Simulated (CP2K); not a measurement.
# CH3Cl3Si (methyltrichlorosilane), step by step, part 3 of 4

CP2K 2026.2. The steps go on from the part before.

**4. The triplet: energy and gradient at UPBE0/6-31G(d) (spherical functions) (run 4)**

gas.inp

```
&GLOBAL
   PROJECT_NAME gas
   RUN_TYPE ENERGY_FORCE
   PRINT_LEVEL MEDIUM
&END GLOBAL

&FORCE_EVAL
   METHOD QUICKSTEP
   &DFT
      BASIS_SET_FILE_NAME ./6_31gs.basis
      POTENTIAL_FILE_NAME POTENTIAL
      MULTIPLICITY 3
      UKS T
      &QS
         METHOD GAPW
         EPS_DEFAULT 1.0E-10
      &END QS
      &MGRID
         CUTOFF 280
         REL_CUTOFF 50
         NGRIDS 4
      &END MGRID
      &POISSON
         PERIODIC NONE
         POISSON_SOLVER WAVELET
      &END POISSON
      &SCF
         SCF_GUESS ATOMIC
         EPS_SCF 1.0E-06
         MAX_SCF 30
         &OT
            MINIMIZER DIIS
            PRECONDITIONER FULL_ALL
         &END OT
         &OUTER_SCF
            EPS_SCF 1.0E-06
            MAX_SCF 10
         &END OUTER_SCF
      &END SCF
      &XC
         &XC_FUNCTIONAL
            &PBE
               SCALE_X 0.75
               SCALE_C 1.0
            &END PBE
         &END XC_FUNCTIONAL
         &HF
            FRACTION 0.25
            &SCREENING
               EPS_SCHWARZ 1.0E-09
            &END SCREENING
            &MEMORY
               MAX_MEMORY 1750
            &END MEMORY
         &END HF
      &END XC
      &PRINT
         &MOMENTS
            PERIODIC F
            REFERENCE COM
            MAX_MOMENT 1
         &END MOMENTS
         &MO_CUBES
            NLUMO 5
            NHOMO -1
            WRITE_CUBE F
         &END MO_CUBES
         &HIRSHFELD OFF
         &END HIRSHFELD
      &END PRINT
   &END DFT
   &SUBSYS
      &CELL
         ABC 11.1 11.1 11.1
         PERIODIC NONE
      &END CELL
      &COORD
         C     -0.728900    -0.279600     0.686100
         Si     0.568900     0.197900    -0.528700
         Cl     2.360400    -0.640000    -0.033600
         Cl     0.065900    -0.429500    -2.402200
         Cl     0.801200     2.223000    -0.573800
         H     -0.844500    -1.365200     0.700800
         H     -0.448300     0.061100     1.684800
         H     -1.682600     0.175200     0.410800
      &END COORD
      &TOPOLOGY
         &CENTER_COORDINATES
         &END CENTER_COORDINATES
      &END TOPOLOGY
      &KIND C
         BASIS_SET 6-31Gs
         POTENTIAL ALL
      &END KIND
      &KIND Si
         BASIS_SET 6-31Gs
         POTENTIAL ALL
      &END KIND
      &KIND Cl
         BASIS_SET 6-31Gs
         POTENTIAL ALL
      &END KIND
      &KIND H
         BASIS_SET 6-31Gs
         POTENTIAL ALL
      &END KIND
   &END SUBSYS
   &PRINT
      &FORCES ON
      &END FORCES
   &END PRINT
&END FORCE_EVAL
```

The run is started by

```console
$ OMP_NUM_THREADS=2 cp2k.psmp -i gas.inp > gas.out 2>&1
```

The program printed:

```text
CP2K| version string:                                       CP2K version 2026.2
 CP2K| Input file name                                                   gas.inp

 GLOBAL| Basis set file name                                      ./6_31gs.basis
 GLOBAL| Potential file name                                           POTENTIAL
 GLOBAL| Coordinate file name                                      __STD_INPUT__
 GLOBAL| Method name                                                        CP2K
 GLOBAL| Project name                                                        gas
 GLOBAL| Run type                                                   ENERGY_FORCE
 GLOBAL| FFT library                                                       FFTW3
 GLOBAL| Diagonalization library                                       ScaLAPACK
 GLOBAL| Global print level                                               MEDIUM
 GLOBAL| Total number of message passing processes                             1
 GLOBAL| Number of threads for this process                                    2
 GLOBAL| CPU model name                          Intel(R) Xeon(R) Platinum 8488C

 CELL| Volume [angstrom^3]:                                          1367.631000
 CELL| Vector a [angstrom]:      11.100     0.000     0.000   |a| =    11.100000
 CELL| Vector b [angstrom]:       0.000    11.100     0.000   |b| =    11.100000
 CELL| Vector c [angstrom]:       0.000     0.000    11.100   |c| =    11.100000
 CELL| Angle (b,c), alpha [degree]:                                    90.000000
 CELL| Angle (a,c), beta  [degree]:                                    90.000000
 CELL| Angle (a,b), gamma [degree]:                                    90.000000
 CELL| Numerically orthorhombic:                                             YES
 CELL| Periodicity                                                          NONE

 GENERATE|  Preliminary Number of Bonds generated:                             0
 GENERATE|  Achieved consistency in connectivity generation.

 DFT| Spin unrestricted (spin-polarized) Kohn-Sham calculation               UKS
 DFT| Multiplicity                                                             3
 DFT| Number of spin states                                                    2
 DFT| Charge                                                                   0
 DFT| Self-interaction correction (SIC)                                       NO
 DFT| Cutoffs: density                                              1.000000E-10
 DFT|          gradient                                             1.000000E-10
 DFT|          tau                                                  1.000000E-10
 DFT|          cutoff_smoothing_range                               0.000000E+00
 DFT| XC density smoothing                                                  NONE
 DFT| XC derivatives                                                          PW

 FUNCTIONAL| PBE:

 QS| Method:                                                                GAPW
 QS| Density plane wave grid type                        NON-SPHERICAL FULLSPACE
 QS| Number of grid levels:                                                    4
 QS| Density cutoff [a.u.]:                                                140.0
 QS| Multi grid cutoff [a.u.]: 1) grid level                               140.0
 QS|                           2) grid level                                46.7
 QS|                           3) grid level                                15.6
 QS|                           4) grid level                                 5.2
 QS| Grid level progression factor:                                          3.0
 QS| Relative density cutoff [a.u.]:                                        25.0
 QS| Interaction thresholds: eps_pgf_orb:                                1.0E-05
 QS|                         eps_filter_matrix:                          0.0E+00
 QS|                         eps_core_charge:                            1.0E-12
 QS|                         eps_rho_gspace:                             1.0E-10
 QS|                         eps_rho_rspace:                             1.0E-10
 QS|                         eps_gvg_rspace:                             1.0E-05
 QS|                         eps_ppl:                                    1.0E-02
 QS|                         eps_ppnl:                                   1.0E-07
 QS| GAPW|      One center basis from orbital basis primitives
 QS| GAPW|                   eps_fit:                                    1.0E-04
 QS| GAPW|                   eps_iso:                                    1.0E-12
 QS| GAPW|                   eps_svd:                                    1.0E-08
 QS| GAPW|                   eps_cpc:                                    1.0E-10
 QS| GAPW|   atom-r-grid: quadrature:                                     GC_LOG
 QS| GAPW|      atom-s-grid:  max l :                                          4
 QS| GAPW|      max_l_rho0 :                                                   2

 ATOMIC KIND INFORMATION

  1. Atomic kind: C                                     Number of atoms:       1

     Orbital Basis Set                                                    6-31Gs

       Number of orbital shell sets:                                           4
       Number of orbital shells:                                               6
       Number of primitive Cartesian functions:                               11
       Number of Cartesian basis functions:                                   15
       Number of spherical basis functions:                                   14
       Norm type:                                                              2

[... 236 lines left out ...]
  Step     Update method      Time    Convergence         Total energy    Change
[... 20 lines left out ...]
  Hartree energy:                                             186.09709651779076
[... 1 line left out ...]
  Hartree-Fock Exchange energy:                               -27.31659420732641
[... 6 lines left out ...]
  outer SCF iter =    1 RMS gradient =   0.72E-03 energy =      -1709.0311965097
[... 31 lines left out ...]
  Core Hamiltonian energy:                                   -963.94584309267930
[... 1 line left out ...]
  Exchange-correlation energy:                                -14.94223806236706
[... 5 lines left out ...]
  Total energy:                                             -1709.18975355703378
[... 14 lines left out ...]
  Step     Update method      Time    Convergence         Total energy    Change
[... 19 lines left out ...]
  Hartree energy:                                             185.87001822104398
[... 1 line left out ...]
  Hartree-Fock Exchange energy:                               -27.34297899593892
[... 6 lines left out ...]
  outer SCF iter =    3 RMS gradient =   0.14E-04 energy =      -1709.4598786561
[... 31 lines left out ...]
  Core Hamiltonian energy:                                  -1043.12449302700861
[... 1 line left out ...]
  Exchange-correlation energy:                                -14.55760774933833
[... 5 lines left out ...]
  Total energy:                                             -1767.00750397041224
[... 14 lines left out ...]
  Step     Update method      Time    Convergence         Total energy    Change
[... 19 lines left out ...]
  Hartree energy:                                             198.45824242128111
[... 1 line left out ...]
  Hartree-Fock Exchange energy:                               -30.61281039931453
[... 6 lines left out ...]
  outer SCF iter =    5 RMS gradient =   0.12E-02 energy =      -1725.7109697950
[... 31 lines left out ...]
  Core Hamiltonian energy:                                   -660.61298102379669
[... 1 line left out ...]
  Exchange-correlation energy:                                -15.47490494409911
[... 5 lines left out ...]
  Total energy:                                             -1413.74572774939679
[... 14 lines left out ...]
  Step     Update method      Time    Convergence         Total energy    Change
[... 19 lines left out ...]
  Hartree energy:                                             269.52901888699506
[... 1 line left out ...]
  Hartree-Fock Exchange energy:                               -20.74516474803149
[... 6 lines left out ...]
  outer SCF iter =    7 RMS gradient =   0.26E-02 energy =      -1259.8588115853
[... 31 lines left out ...]
  Core Hamiltonian energy:                                   -287.40350035885746
[... 1 line left out ...]
  Exchange-correlation energy:                                -16.46782384673174
[... 5 lines left out ...]
  Total energy:                                             -1042.08102122057903
[... 14 lines left out ...]
  Step     Update method      Time    Convergence         Total energy    Change
[... 7 lines left out ...]
  Leaving inner SCF loop after reaching    30 steps.

  Electronic density on regular grids:        -42.0540834940       31.9459165060
  Core density on regular grids:               74.0000000000       -0.0000000000
  Hard and soft densities (Lebedev):          -77.8394123853      -52.5967093787
  Total Rho_soft + Rho1_hard - Rho1_soft      -67.2967865005
  Total charge density (r-space):               6.7032134995
  Total Rho_soft + Rho0_soft (g-space):         6.7032114619

  Overlap energy of the core charge distribution:               0.00000255071914
  Self energy of the core charge distribution:               -755.53185493051456
  Core Hamiltonian energy:                                   -136.92422497817657
  Hartree energy:                                             314.36994524168585
  Exchange-correlation energy:                                -17.37435751346450
  Hartree-Fock Exchange energy:                               -15.93065121699864

  GAPW| Exc from hard and soft atomic rho1:                   -35.73430939443777
  GAPW| local Eh = 1 center integrals:                       -252.33787034639749

  Total energy:                                              -899.46332058758446

  outer SCF iter =    9 RMS gradient =   0.25E-01 energy =       -899.4633205876

  ----------------------------------- OT ---------------------------------------
  Minimizer      : DIIS                : direct inversion
                                         in the iterative subspace
                                         using   7 DIIS vectors
                                         safer DIIS on
  Preconditioner : FULL_ALL            : diagonalization, state selective
  Precond_solver : DEFAULT
  stepsize       :    0.15000000                  energy_gap     :    0.08000000
  eps_taylor     :   0.10000E-15                  max_taylor     :             4
  ----------------------------------- OT ---------------------------------------

  Step     Update method      Time    Convergence         Total energy    Change
  ------------------------------------------------------------------------------
     1 OT DIIS     0.15E+00    3.8     0.04904029      -899.3508653650  1.12E-01
     2 OT DIIS     0.15E+00    1.9     0.03955513      -899.5552586517 -2.04E-01
     3 OT DIIS     0.15E+00    1.8     0.01841955      -896.1115643514  3.44E+00
[... 26 lines of this table left out ...]
    30 OT SD       0.15E+00    1.8     0.01302574      -896.9187748759 -1.59E-01

  Leaving inner SCF loop after reaching    30 steps.

  Electronic density on regular grids:        -44.0785453053       29.9214546947
  Core density on regular grids:               74.0000000000       -0.0000000000
  Hard and soft densities (Lebedev):          -79.4698532606      -54.2102625056
  Total Rho_soft + Rho1_hard - Rho1_soft      -69.3381360603
  Total charge density (r-space):               4.6618639397
  Total Rho_soft + Rho0_soft (g-space):         4.6618618357

  Overlap energy of the core charge distribution:               0.00000255071914
  Self energy of the core charge distribution:               -755.53185493051456
  Core Hamiltonian energy:                                   -127.24617955008605
  Hartree energy:                                             304.56643439822619
  Exchange-correlation energy:                                -18.34794275942745
  Hartree-Fock Exchange energy:                               -16.84004422059870

  GAPW| Exc from hard and soft atomic rho1:                   -35.84621516404933
  GAPW| local Eh = 1 center integrals:                       -247.67297520015617

  Total energy:                                              -896.91877487588692

  outer SCF iter =   10 RMS gradient =   0.13E-01 energy =       -896.9187748759

  ----------------------------------- OT ---------------------------------------
  Minimizer      : DIIS                : direct inversion
                                         in the iterative subspace
                                         using   7 DIIS vectors
                                         safer DIIS on
  Preconditioner : FULL_ALL            : diagonalization, state selective
  Precond_solver : DEFAULT
  stepsize       :    0.15000000                  energy_gap     :    0.08000000
  eps_taylor     :   0.10000E-15                  max_taylor     :             4
  ----------------------------------- OT ---------------------------------------

  Step     Update method      Time    Convergence         Total energy    Change
  ------------------------------------------------------------------------------
     1 OT DIIS     0.15E+00    3.7     0.06768224      -897.0754127593 -1.57E-01
     2 OT SD       0.15E+00    1.9     0.07743366      -900.8240295673 -3.75E+00
     3 OT SD       0.15E+00    1.9     0.08874571      -906.2839936722 -5.46E+00
[... 26 lines of this table left out ...]
    30 OT SD       0.15E+00    1.8     0.01458311      -900.4636598209  1.67E-01

  Leaving inner SCF loop after reaching    30 steps.

  Electronic density on regular grids:        -44.7172476526       29.2827523474
  Core density on regular grids:               74.0000000000       -0.0000000000
  Hard and soft densities (Lebedev):          -80.1028821247      -54.8315327345
  Total Rho_soft + Rho1_hard - Rho1_soft      -69.9885970428
  Total charge density (r-space):               4.0114029572
  Total Rho_soft + Rho0_soft (g-space):         4.0114008534

  Overlap energy of the core charge distribution:               0.00000255071914
  Self energy of the core charge distribution:               -755.53185493051456
  Core Hamiltonian energy:                                   -128.96298427346164
  Hartree energy:                                             303.74944781711139
  Exchange-correlation energy:                                -18.63563463570642
  Hartree-Fock Exchange energy:                               -16.73738888162305

  GAPW| Exc from hard and soft atomic rho1:                   -35.86030894256068
  GAPW| local Eh = 1 center integrals:                       -248.48493852485694

  Total energy:                                              -900.46365982089264

  outer SCF iter =   11 RMS gradient =   0.15E-01 energy =       -900.4636598209
  outer SCF loop FAILED to converge after   11 iterations or  330 steps

 *******************************************************************************
 *   ___                                                                       *
 *  /   \                                                                      *
 * [ABORT]                                                                     *
 *  \___/     SCF run NOT converged. To continue the calculation regardless,   *
 *    |             please set the keyword IGNORE_CONVERGENCE_FAILURE.         *
 *  O/|                                                                        *
 * /| |                                                                        *
 * / \                                                            qs_scf.F:702 *
 *******************************************************************************

 ===== Routine Calling Stack =====

            4 scf_env_do_scf
            3 qs_energies
            2 qs_forces
            1 CP2K
```

Wall time 10 min (2 threads of Intel Xeon Platinum 8488C (Sapphire Rapids), shared host); peak memory 1.2 GiB.

No converged result was reached.

Runs 5 to 7 aren't shown in full; the table further down has their settings and results.

(Part 3 of 4 ends here.)
